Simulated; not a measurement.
# BiP: the cost of one run

Method: DFT PBE+D3(BJ), scalar-relativistic, plane waves, PAW.

**1. The structure to begin with**

It takes space group P3m1 (No. 156, trigonal). Conventional cell: a = 3.689 Å, b = 3.689 Å, c = 28.000 Å, α = 90.00°, β = 90.00°, γ = 120.00°. Around P (site symmetry 3m) lie 3 Bi at 2.55 Å. Bi (site symmetry 3m) is surrounded by 3 P at 2.55 Å.

Coordinates:

```cif
data_structure
_symmetry_space_group_name_H-M 'P3m1'
_symmetry_Int_Tables_number 156
_cell_length_a 3.6887
_cell_length_b 3.6887
_cell_length_c 28.0000
_cell_angle_alpha 90.000
_cell_angle_beta 90.000
_cell_angle_gamma 120.000
_cell_volume 329.94
loop_
_atom_site_label
_atom_site_type_symbol
_atom_site_symmetry_multiplicity
_atom_site_Wyckoff_symbol
_atom_site_fract_x
_atom_site_fract_y
_atom_site_fract_z
_atom_site_occupancy
P1 P 1 b 0.33333 0.66667 0.52504 1
Bi1 Bi 1 c 0.66667 0.33333 0.47496 1
```

**2. Quick check of gap and forces**

The sheet is isolated along c: the input cuts the Coulomb interaction between periodic copies.

Contents of input.yaml:

```yaml
crystal:
  lattice:
    - [3.6886964161, 0.0, 0.0]
    - [-1.844348208, 3.1945048032, 0.0]
    - [0.0, 0.0, 28.0]
  atoms:
    - { symbol: P, position: [0.3333333333, 0.6666666667, 0.5250446429] }
    - { symbol: Bi, position: [0.6666666667, 0.3333333333, 0.4749553571] }
  periodic: [true, true, false]
basis:
  ecutwfc: 420
kpoints:
  mp_grid: { grid: [6, 6, 1] }
hamiltonian:
  xc: pbe
  dispersion: d3bj
scf:
  occupations: { method: gaussian, width: 0.1 }
output:
  forces: true
  stress: true
  eigenvalues: true
```

Q: Estimate wall time and peak memory on 1 thread of an x86-64 CPU, shared host.

About 5.2 s, with a peak of 0.46 GiB.
